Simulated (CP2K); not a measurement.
**CH5BFNSi (SMILES FC1NB[SiH2]1) at GFN1-xTB**

What is the vertical singlet–triplet gap of CH5BFNSi at GFN1-xTB? 

The calculation is run with CP2K 2026.2.

1 further run of the same task is left out (it didn't finish).

### 1 The structure to begin with

CH5BFNSi: 10 atoms, total charge 0, spin state singlet. SMILES: `FC1NB[SiH2]1`. Geometry: relaxed at GFN2-xTB.

Bond lengths: F1–C2 1.392 Å, C2–N3 1.439 Å, N3–B4 1.383 Å, C2–Si5 1.959 Å, B4–Si5 1.970 Å, C2–H6 1.097 Å, N3–H7 1.012 Å, B4–H8 1.168 Å, Si5–H9 1.466 Å, Si5–H10 1.471 Å. Some angles: F1–C2–N3 110.1°, F1–C2–Si5 115.8°, N3–C2–Si5 90.3°, C2–N3–B4 107.4°, N3–B4–Si5 91.5°, C2–Si5–B4 70.8°, F1–C2–H6 104.9°, N3–C2–H6 112.8°, Si5–C2–H6 122.2°, C2–N3–H7 119.8°.

### 2 Energy and gradient at GFN1-xTB

Contents of run.inp:

```
&GLOBAL
  PROJECT run
  RUN_TYPE ENERGY_FORCE
  PRINT_LEVEL MEDIUM
&END

&FORCE_EVAL
  METHOD QS
  &DFT
    &QS
      METHOD XTB
      EPS_DEFAULT 1.0E-10
      &XTB
        GFN_TYPE 1
        CHECK_ATOMIC_CHARGES F
      &END
    &END
    ! no periodic images
    &POISSON
      PERIODIC NONE
      POISSON_SOLVER ANALYTIC
    &END
    &SCF
      SCF_GUESS ATOMIC
      EPS_SCF 1.0E-06
      MAX_SCF 80
      ADDED_MOS 2
      &DIAGONALIZATION
        ALGORITHM STANDARD
      &END
      &MIXING
        METHOD BROYDEN_MIXING
        ALPHA 0.4
        NBUFFER 8
      &END
    &END
    &PRINT
      &MOMENTS
        PERIODIC F
        REFERENCE COM
        MAX_MOMENT 1
      &END
      &MO ON
        ENERGIES T
        OCCUPATION_NUMBERS T
        NDIGITS 6
        &EACH
          QS_SCF 0
        &END
        ADD_LAST NUMERIC
      &END
      &HIRSHFELD OFF
      &END
    &END
  &END
  ! structure
  &SUBSYS
    &CELL
      ABC 13.4 14.3 14.1
      PERIODIC NONE
    &END
    &COORD
      F      0.210730    -0.626380     1.958670
      C      0.601390    -0.056360     0.750440
      N      0.458310    -1.011700    -0.316130
      B     -0.477550    -0.507580    -1.200970
      Si    -0.717660     1.111940    -0.105940
      H      1.642320     0.253070     0.908090
      H      0.981520    -1.877750    -0.288770
      H     -0.805800    -1.050760    -2.181080
      H     -1.805060     1.350560     0.848390
      H     -0.088210     2.414950    -0.372690
    &END
    &TOPOLOGY
      &CENTER_COORDINATES
      &END
    &END
  &END
  &PRINT
    &FORCES ON
    &END
  &END
&END
```

Command:

```sh
$ OMP_NUM_THREADS=1 cp2k.psmp -i run.inp -o run.out
```

What it wrote:

```text
CP2K| version string:                                       CP2K version 2026.2
[...]
 GLOBAL| Method name                                                        CP2K
[...]
 GLOBAL| Run type                                                   ENERGY_FORCE
[...]
                             - Atoms:                                         10
[...]
                             - Spherical basis functions:                     35
[...]
 Number of electrons:                                                         28
[...]
     1 NoMix/Diag. 0.40E+00    0.0     0.45073826       -16.3158117375 -1.63E+01
[...]
    64 Broy./Diag. 0.40E+00    0.0     0.00000045       -16.3837332130  1.72E-07
  *** SCF run converged in    64 steps ***
[...]
 TB_DIPOLE| Moment [Debye]          0.57487713       0.35161141      -2.10504390
 TB_DIPOLE| Derivative [a.u.]       0.00000000       0.00000000       0.00000000
[...]
 ENERGY| Total FORCE_EVAL ( QS ) energy [hartree]            -16.383733582017225
 FORCES| Atomic forces [hartree/bohr]
 FORCES|   Atom     x               y               z               |f|
 FORCES|      1 -1.45764911E-04 -4.37516316E-03  8.03329557E-04   4.45068966E-03
 FORCES|      2  4.93768445E-03  1.74742582E-02  1.61103908E-02   2.42749896E-02
 FORCES|      3  9.23914919E-03 -7.93365109E-03  7.69229617E-03   1.44040313E-02
 FORCES|      4 -2.02895745E-02  7.84690456E-03 -2.00564469E-02   2.95888798E-02
 FORCES|      5  5.90695276E-03 -1.20016631E-03  9.84853977E-03   1.15466976E-02
 FORCES|      6  6.54141767E-03 -5.64237092E-03  7.27304974E-04   8.66922530E-03
 FORCES|      7 -1.51303967E-03  3.02006307E-03  6.03940300E-04   3.43144487E-03
 FORCES|      8 -4.88197223E-04 -8.23769988E-03 -9.66136878E-03   1.27059074E-02
 FORCES|      9  7.87996137E-04  1.22109028E-03 -4.77891673E-03   4.99500195E-03
 FORCES|     10 -4.97662386E-03 -2.17326473E-03 -1.28906915E-03   5.58135861E-03
 FORCES| Sum    -3.64291930E-17  1.76508114E-16 -2.05564732E-16
 FORCES| Total atomic force                                       2.73384453E-16
[...]
```

It took 0.42 s on 1 thread of Arm Neoverse V1, shared host.

### 3 The triplet

Contents of calc.inp:

```
&GLOBAL
  PROJECT calc
  RUN_TYPE ENERGY_FORCE
  PRINT_LEVEL MEDIUM
&END

&FORCE_EVAL
  METHOD QS
  &DFT
    MULTIPLICITY 3
    UKS T
    ! Quickstep
    &QS
      METHOD XTB
      EPS_DEFAULT 1.0E-10
      &XTB
        GFN_TYPE 1
        CHECK_ATOMIC_CHARGES F
      &END
    &END
    &POISSON
      PERIODIC NONE
      POISSON_SOLVER ANALYTIC
    &END
    ! SCF settings
    &SCF
      SCF_GUESS ATOMIC
      EPS_SCF 1.0E-06
      MAX_SCF 40
      &OT
        MINIMIZER DIIS
        PRECONDITIONER FULL_ALL
      &END
      &OUTER_SCF
        EPS_SCF 1.0E-06
        MAX_SCF 10
      &END
    &END
    ! extra output
    &PRINT
      &MOMENTS
        PERIODIC F
        REFERENCE COM
        MAX_MOMENT 1
      &END
      &MO_CUBES
        NLUMO 1
        NHOMO -1
        WRITE_CUBE F
      &END
      &HIRSHFELD OFF
      &END
    &END
  &END
  ! structure
  &SUBSYS
    ! box in angstrom
    &CELL
      ABC 13.4 14.3 14.1
      PERIODIC NONE
    &END
    &COORD
      F      0.210730    -0.626380     1.958670
      C      0.601390    -0.056360     0.750440
      N      0.458310    -1.011700    -0.316130
      B     -0.477550    -0.507580    -1.200970
      Si    -0.717660     1.111940    -0.105940
      H      1.642320     0.253070     0.908090
      H      0.981520    -1.877750    -0.288770
      H     -0.805800    -1.050760    -2.181080
      H     -1.805060     1.350560     0.848390
      H     -0.088210     2.414950    -0.372690
    &END
    &TOPOLOGY
      &CENTER_COORDINATES
      &END
    &END
  &END
  &PRINT
    &FORCES ON
    &END
  &END
&END
```

Command:

```sh
$ OMP_NUM_THREADS=1 cp2k.psmp -i calc.inp > calc.out 2>&1
```

What it wrote:

```text
CP2K| version string:                                       CP2K version 2026.2
[...]
 GLOBAL| Method name                                                        CP2K
[...]
 GLOBAL| Run type                                                   ENERGY_FORCE
[...]
                             - Atoms:                                         10
[...]
                             - Spherical basis functions:                     35
[...]
 Number of electrons:                                                         15
[...]
     1 OT DIIS     0.15E+00    0.0     0.03679033       -16.1475544821 -1.61E+01
[...]
    15 OT DIIS     0.15E+00    0.0     0.00000087       -16.2448318579 -4.73E-10
  *** SCF run converged in    15 steps ***
[...]
 TB_DIPOLE| Moment [Debye]          0.49366169       0.84643253      -1.69985133
 TB_DIPOLE| Derivative [a.u.]       0.00000000       0.00000000       0.00000000
[...]
 ENERGY| Total FORCE_EVAL ( QS ) energy [hartree]            -16.244831858073240
 FORCES| Atomic forces [hartree/bohr]
 FORCES|   Atom     x               y               z               |f|
 FORCES|      1 -7.56800969E-04  1.78619341E-03 -3.39636482E-03   3.91133335E-03
 FORCES|      2 -2.33498237E-03 -8.90971885E-03 -6.38909898E-04   9.23273732E-03
 FORCES|      3  6.42423555E-02 -4.05749056E-02  5.14435644E-02   9.17597053E-02
 FORCES|      4 -4.25008851E-02  3.27776794E-02 -3.18672207E-02   6.24197186E-02
 FORCES|      5 -1.17604668E-03 -1.09925698E-03 -4.48708884E-03   4.76711841E-03
 FORCES|      6  1.44898745E-03  3.43425456E-04 -6.75722562E-04   1.63526960E-03
 FORCES|      7 -2.23201927E-03  4.70035655E-03  2.21033528E-05   5.20343639E-03
 FORCES|      8 -9.60658156E-03  4.03825269E-03 -6.94814157E-03   1.25247980E-02
 FORCES|      9 -2.19462562E-03  4.14243788E-03 -2.77600939E-03   5.44815578E-03
 FORCES|     10 -4.88940132E-03  2.79553602E-03 -6.76209945E-04   5.67261199E-03
 FORCES| Sum    -1.10154941E-16  7.49834222E-16  4.39860821E-16
 FORCES| Total atomic force                                       8.76277932E-16
[...]
```

Wall time 0.62 s (1 thread of Arm Neoverse V1, shared host).

### 4 Outcome

Level: GFN1-xTB.

| quantity | value |
| --- | --- |
| singlet: total energy | -16.38373 Eh |
| singlet: dipole moment (from atomic charges alone) | 2.21 D |
| singlet: HOMO energy | -11.14 eV |
| singlet: LUMO energy | -7.57 eV |
| singlet: HOMO–LUMO gap | 3.57 eV |
| singlet: dispersion energy | -8.18 kJ/mol |
| singlet: largest force on an atom | 1.522 eV/Å |
| triplet: total energy | -16.24483 Eh |
| triplet: dipole moment (from atomic charges alone) | 1.96 D |
| triplet: HOMO energy (highest over α and β) | -6.95 eV |
| triplet: dispersion energy | -8.18 kJ/mol |
| triplet: largest force on an atom | 4.718 eV/Å |
| vertical energy of the triplet above the singlet | 3.780 eV |

What this shows: The method runs without spin polarisation, so open shells lack the exchange term that lowers high spin: such gaps come out too high and can have the wrong sign. The largest force (singlet) is 1.52 eV/Å: the shape isn't a stationary point for this species at this level. At this shape the triplet lies 3.78 eV (87 kcal/mol) above the singlet. The dipole (singlet) comes from point charges on the atoms alone, without atomic dipoles, so it is partial. The dipole (triplet) comes from point charges on the atoms alone, without atomic dipoles, so it is partial.
